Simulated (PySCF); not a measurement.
**TaOBr: structure of the singlet**

The task is one start of a wider search on TaOBr: the singlet, from a bent start. It is relaxed, tested by its Hessian and followed downhill if it is a saddle.

Computed with PySCF 2.14.0. Level: PBE0, basis Ta def2-TZVP with ECP60, O def2-TZVP, Br def2-TZVP, scalar-relativistic core potentials, no spin–orbit coupling, density fitting.

**1. Where the work starts**

3 atoms, charge 0, spin multiplicity 1.

Bond lengths: Ta1–O2 1.830 Å, Ta1–Br3 2.600 Å. Angles: O2–Ta1–Br3 110.0°.

```xyz
3
charge 0 multiplicity 1
Ta    0.0000    0.0000    0.0000
O    -1.4990    0.0000    1.0496
Br    2.1298    0.0000    1.4913
```

**2. The SCF at the typed geometry**

One driver script runs all steps and calls PySCF; scf.py shows how it sets up the SCF of each step. The optimiser is the driver's own. After this first run the driver tries any further starts and a stability analysis.

scf.py reads:

```python
from pyscf import gto, scf, dft
mol = gto.M(atom='''
Ta     0.000000     0.000000     0.000000
O     -1.499000     0.000000     1.049600
Br     2.129800     0.000000     1.491300''',
    basis={'Ta': 'def2-TZVP', 'O': 'def2-TZVP', 'Br': 'def2-TZVP'},
    ecp={'Ta': 'def2-TZVP'},
    charge=0, spin=0)
mf = dft.RKS(mol, xc='PBE0')
mf.grids.atom_grid = (50, 194)
aux = {'Ta': 'def2-universal-JKFIT', 'O': 'def2-universal-JKFIT', 'Br': 'def2-universal-JKFIT'}
mf = mf.density_fit(auxbasis=aux)
mf.conv_tol = 1e-08
mf.diis_space = 10
mf.max_cycle = 60
mf.init_guess = 'minao'
mf.verbose = 4
mf.kernel()
```

Command:

```console
OMP_NUM_THREADS=4 python axn.py task.json out
```

The log of the run, shortened:

```text
[... the frontier levels of the middle cycles are left out ...]
init E= -2686.03166322679
  HOMO = -0.382939148169168  LUMO = -0.358321196418363  gap/eV = 0.66989
cycle= 1 E= -2705.75503302325  delta_E= -19.7  |g|= 1.09  |ddm|= 5.82
  HOMO = -0.0631203592383647  LUMO = -0.0457850039078922  gap/eV = 0.47172
cycle= 2 E= -2702.64375352006  delta_E= 3.11  |g|= 3.61  |ddm|=    3
  HOMO = -0.128312676586596  LUMO = -0.0477946900922064  gap/eV = 2.19101
cycle= 3 E= -2705.80481878425  delta_E= -3.16  |g|= 0.894  |ddm|= 1.99
cycle= 4 E= -2705.98874759676  delta_E= -0.184  |g|= 0.51  |ddm|= 1.48
cycle= 5 E= -2706.04235379773  delta_E= -0.0536  |g|= 0.145  |ddm|= 0.364
cycle= 6 E= -2706.04671433225  delta_E= -0.00436  |g|= 0.0573  |ddm|= 0.0915
cycle= 7 E= -2706.0474546952  delta_E= -0.00074  |g|= 0.00724  |ddm|= 0.053
cycle= 8 E= -2706.04748297374  delta_E= -2.83e-05  |g|= 0.0048  |ddm|= 0.0211
cycle= 9 E= -2706.04749743171  delta_E= -1.45e-05  |g|= 0.00204  |ddm|= 0.014
cycle= 10 E= -2706.04750242686  delta_E= -5e-06  |g|= 0.000693  |ddm|= 0.0118
cycle= 11 E= -2706.04750318119  delta_E= -7.54e-07  |g|= 0.000229  |ddm|= 0.00568
cycle= 12 E= -2706.04750322217  delta_E= -4.1e-08  |g|= 0.000114  |ddm|= 0.000771
cycle= 13 E= -2706.04750323871  delta_E= -1.65e-08  |g|= 3.84e-05  |ddm|= 0.000674
cycle= 14 E= -2706.04750324107  delta_E= -2.36e-09  |g|= 8.8e-06  |ddm|= 0.000339
  HOMO = -0.232383785031369  LUMO = -0.143784018295314  gap/eV = 2.41092
Extra cycle  E= -2706.04750324109  delta_E= -1.68e-11  |g|= 1.41e-05  |ddm|= 4.15e-05
converged SCF energy = -2706.04750324109
```

This step, with its further starts and checks, ran for 7.7 s (4 threads of Arm Neoverse V2, shared host).

Energies from each starting density:

```
                      start   energy (Eh)
    the minimal-basis guess  -2706.047503
a thermally smeared density  -2706.047503
      a smeared PBE density  -2706.047503
```

The test of internal stability and the other starts found no lower closed-shell solution.

**3. Bent start, singlet: relaxation**

The program finds Cs symmetry in the start, which this walk keeps. Threshold on the gradient: 0.0003 Eh/bohr, with a further test on the energy change.

Edit scf.py of step 2 so:

```diff
@@ -3,3 +3,3 @@
-Ta     0.000000     0.000000     0.000000
-O     -1.499000     0.000000     1.049600
-Br     2.129800     0.000000     1.491300''',
+Ta    -0.522378     0.000000    -0.487488
+O     -2.021378     0.000000     0.562112
+Br     1.607422     0.000000     1.003812''',
@@ -16 +15,0 @@
-mf.init_guess = 'minao'
```

Steps of the walk:

| step | energy (Eh) | change (kJ/mol) | largest symmetric gradient (Eh/bohr) |
| --- | --- | --- | --- |
| 0 | -2706.047503 | 0.00 | 0.09806 |
| 1 | -2706.071849 | -63.92 | 0.03843 |
| 2 | -2706.074413 | -70.65 | 0.00682 |
| 3 | -2706.074799 | -71.66 | 0.00383 |
| 4 | -2706.074863 | -71.83 | 0.00175 |
| 5 | -2706.074869 | -71.85 | 0.00016 |
| 6 | -2706.074869 | -71.85 | 0.00002 |

The walk took 11 s.

Geometry (Å) and forces (eV/Å) at some steps:

```
step 0
Ta  -0.522   0.000  -0.487  -3.243   0.000   4.964
O   -2.021   0.000   0.562   5.043   0.000  -3.631
Br   1.607   0.000   1.004  -1.799   0.000  -1.333
step 1
Ta  -0.543   0.000  -0.402   1.975   0.000  -0.385
O   -1.937   0.000   0.514  -1.001   0.000   0.879
Br   1.543   0.000   0.967  -0.975   0.000  -0.494
step 3
Ta  -0.504   0.000  -0.425  -0.115   0.000  -0.197
O   -1.884   0.000   0.550   0.000   0.000   0.065
Br   1.452   0.000   0.954   0.114   0.000   0.132
step 6
Ta  -0.509   0.000  -0.439   0.001   0.000   0.000
O   -1.873   0.000   0.557   0.001   0.000  -0.004
Br   1.446   0.000   0.960  -0.001   0.000   0.004
```

After 6 steps and 71.9 kJ/mol it ends at Cs: Ta–Br 2.403 Å, Ta–O 1.689 Å; Br–Ta–O 108.3°.

**4. Is it a minimum? Harmonic modes**

The point is checked on the finer grid, and tightened if its gradient asks for it. The Hessian and the dipole derivatives come from central differences of analytic gradients, with steps of 0.02 bohr.

Edit scf.py of step 3 so:

```diff
@@ -3,3 +3,3 @@
-Ta    -0.522378     0.000000    -0.487488
-O     -2.021378     0.000000     0.562112
-Br     1.607422     0.000000     1.003812''',
+Ta    -0.479980     0.000000    -0.457478
+O     -1.844653     0.000000     0.537146
+Br     1.474804     0.000000     0.940779''',
@@ -10 +10 @@
-mf.grids.atom_grid = (50, 194)
+mf.grids.atom_grid = (75, 302)
@@ -13 +13 @@
-mf.conv_tol = 1e-08
+mf.conv_tol = 1e-10
```

The driver hands on the density of the step before, so the log starts near convergence.

SCF at the final geometry:

```text
init E= -2706.0749647439
  HOMO = -0.215660031582161  LUMO = -0.122029578849483  gap/eV = 2.54781
cycle= 1 E= -2706.07496474387  delta_E= 2.64e-11  |g|= 7.4e-06  |ddm|= 8.78e-06
  HOMO = -0.215661300467273  LUMO = -0.122031186978242  gap/eV = 2.54781
Extra cycle  E= -2706.0749647438  delta_E= 7.82e-11  |g|= 2.29e-05  |ddm|= 1.93e-05
converged SCF energy = -2706.0749647438
```

The whole step took 29 s.

Geometry: Cs; Ta–Br 2.403 Å, Ta–O 1.689 Å; Br–Ta–O 108.3°.

Harmonic modes (main isotopes):

```tsv
symmetry	ω (cm⁻¹)	IR (km/mol)	type
a'	175	6.4	bend
a'	280	22.1	stretch
a'	1052	124	stretch
```

Every mode is real; the point is a minimum.

Constants and moments:

```
Dipole moment                                                   : 2.52 D
Highest occupied level                                          : -5.87 eV
Lowest empty level                                              : -3.32 eV
Rotational constants                                            : 0.4725, 0.04895, 0.04435 cm⁻¹
Zero-point energy                                               : 9.0 kJ/mol
Principal polarisabilities                                      : 71.3, 81.1, 100.1 bohr³
Atomisation energy without zero-point energy                    : 1108 kJ/mol
Principal traceless quadrupole moments about the centre of mass : -5.31, -1.87, 7.18 D Å
Entropy at 298.15 K and 1 bar                                   : 308.0 J/(mol K)
Heat capacity Cp at 298.15 K                                    : 49.6 J/(mol K)
Enthalpy at 298.15 K above 0 K                                  : 12.74 kJ/mol
Rotational symmetry number                                      : 1
```

Charges (e) and bond orders:

| atom | Mulliken | Löwdin | polar tensor | Mayer order to Ta1 |
| --- | --- | --- | --- | --- |
| Ta1 | 0.67 | 0.11 | 1.03 | – |
| O2 | -0.43 | -0.25 | -0.68 | 2.30 |
| Br3 | -0.24 | 0.14 | -0.35 | 1.23 |

Mulliken populations on Ta1 (outside its core potential): s 3.35, p 6.26, d 2.64, f 0.08.

**5. The broken-symmetry singlet**

A stability analysis found the closed shell of the lowest minimum unstable towards spin polarisation, so the unrestricted solution is followed.

The program finds Cs symmetry in the start, which may break. The walk stops when the largest gradient is under 0.0003 Eh/bohr and the energy has settled too.

Edit scf.py of step 4 so:

```diff
@@ -3,3 +3,3 @@
-Ta    -0.479980     0.000000    -0.457478
-O     -1.844653     0.000000     0.537146
-Br     1.474804     0.000000     0.940779''',
+Ta    -0.480098     0.000000    -0.457683
+O     -1.844772     0.000000     0.536940
+Br     1.474686     0.000000     0.940574''',
@@ -9,2 +9,2 @@
-mf = dft.RKS(mol, xc='PBE0')
-mf.grids.atom_grid = (75, 302)
+mf = dft.UKS(mol, xc='PBE0')
+mf.grids.atom_grid = (50, 194)
@@ -13 +13 @@
-mf.conv_tol = 1e-10
+mf.conv_tol = 1e-08
```

Steps of the walk:

```
step   energy (Eh)  change (kJ/mol)  largest gradient (Eh/bohr)
   0  -2706.079586             0.00                     0.00759
   1  -2706.080175            -1.55                     0.00435
   2  -2706.080811            -3.21                     0.00318
   3  -2706.080845            -3.30                     0.00129
   4  -2706.080853            -3.32                     0.00018
   5  -2706.080853            -3.33                     0.00004
```

The walk took 14 s.

It settles in Cs symmetry, 3.3 kJ/mol below the start, after 5 steps: Ta–Br 2.441 Å, Ta–O 1.698 Å; Br–Ta–O 117.2°.

**6. Frequencies**

The same treatment as at the point before.

Edit scf.py of step 5 so:

```diff
@@ -3,3 +3,3 @@
-Ta    -0.480098     0.000000    -0.457683
-O     -1.844772     0.000000     0.536940
-Br     1.474686     0.000000     0.940574''',
+Ta    -0.505122     0.000000    -0.425260
+O     -1.966618     0.000000     0.438958
+Br     1.555198    -0.000000     0.882471''',
@@ -10 +10 @@
-mf.grids.atom_grid = (50, 194)
+mf.grids.atom_grid = (75, 302)
@@ -13 +13 @@
-mf.conv_tol = 1e-08
+mf.conv_tol = 1e-10
```

SCF at the final geometry:

```text
init E= -2706.08094748147
[... the frontier-level lines of each cycle are left out ...]
cycle= 1 E= -2706.08094748146  delta_E= 1.36e-11  |g|= 1.17e-06  |ddm|= 5.79e-06
Extra cycle  E= -2706.08094748147  delta_E= -7.28e-12  |g|= 2.27e-06  |ddm|= 5.85e-06
converged SCF energy = -2706.08094748147  <S^2> = 0.75916964  2S+1 = 2.0091487
```

The whole step ran for 55 s (4 threads of Arm Neoverse V2, shared host).

Geometry: Cs; Ta–Br 2.440 Å, Ta–O 1.698 Å; Br–Ta–O 117.0°.

Harmonic modes (main isotopes):

```csv
symmetry,ω (cm⁻¹),IR (km/mol),μ (u),type
a',125,1.2,19.73,bend
a',266,23.4,85.18,stretch
a',1029,141,17.29,stretch
```

All wavenumbers are real: a minimum.

Constants and moments:

```
Dipole moment                                                   : 2.12 D
Highest occupied level                                          : -5.89 eV
Lowest empty level                                              : -3.40 eV
Rotational constants                                            : 0.5456, 0.04615, 0.04255 cm⁻¹
Zero-point energy                                               : 8.5 kJ/mol
Principal polarisabilities                                      : 61.4, 65.8, 87.1 bohr³
Atomisation energy without zero-point energy                    : 1123 kJ/mol
Principal traceless quadrupole moments about the centre of mass : -6.36, 2.66, 3.70 D Å
Entropy at 298.15 K and 1 bar                                   : 310.9 J/(mol K)
Heat capacity Cp at 298.15 K                                    : 50.0 J/(mol K)
Enthalpy at 298.15 K above 0 K                                  : 13.03 kJ/mol
Rotational symmetry number                                      : 1
Spin squared ⟨S²⟩                                               : 0.759
```

Populations by atom (charges in e):

```
atom  Mulliken  Löwdin  polar tensor  spin (Mulliken)  Mayer order to Ta1
 Ta1      0.75    0.20          1.03             0.09                   –
  O2     -0.45   -0.27         -0.65            -0.05                2.27
 Br3     -0.30    0.07         -0.38            -0.04                1.15
```

Mulliken populations on Ta1 (outside its core potential): s 3.12, p 6.34, d 2.70, f 0.08.

**7. All stationary points**

| spin | group | bonds | imaginary modes (cm⁻¹) | ΔE (kJ/mol) | with zero-point energy |
| --- | --- | --- | --- | --- | --- |
| broken-symmetry (Ms = 0) | Cs | Ta–Br 2.440 Å, Ta–O 1.698 Å | none | 0.0 | 0.0 |
| singlet | Cs | Ta–Br 2.403 Å, Ta–O 1.689 Å | none | 15.7 | 16.2 |

**8. Results**

| quantity | value |
| --- | --- |
| minimum | broken-symmetry (Ms = 0), Cs |
| geometry | Ta–Br 2.440 Å, Ta–O 1.698 Å; Br–Ta–O 117.0° |
| wavenumbers (cm⁻¹) | 125 (a'), 266 (a'), 1029 (a') |
| dipole moment | 2.12 D |
| highest occupied, lowest empty level (either spin) | -5.89, -3.40 eV |
| polar-tensor charge of Ta1 | +1.03 e |
| zero-point energy | 8.5 kJ/mol |
| entropy at 298.15 K | 310.9 J/(mol K) |
| atomisation energy (no zero-point energy) | 1123 kJ/mol |
| ⟨S²⟩ | 0.759 |

**Reading.** The bent start keeps its Cs symmetry and ends in a minimum. The determinant is spin-contaminated (⟨S²⟩ = 0.76 against 0.00), so it is no pure spin state. The strongest infrared band lies at 1029 cm⁻¹ (a', stretch). Other starts or spin states, not run here, may lie lower. The determinant is spin-contaminated (⟨S²⟩ = 0.76, pure value 0.00). With an element this heavy the missing spin–orbit coupling can shift these numbers.

The search up to here took 2 min.
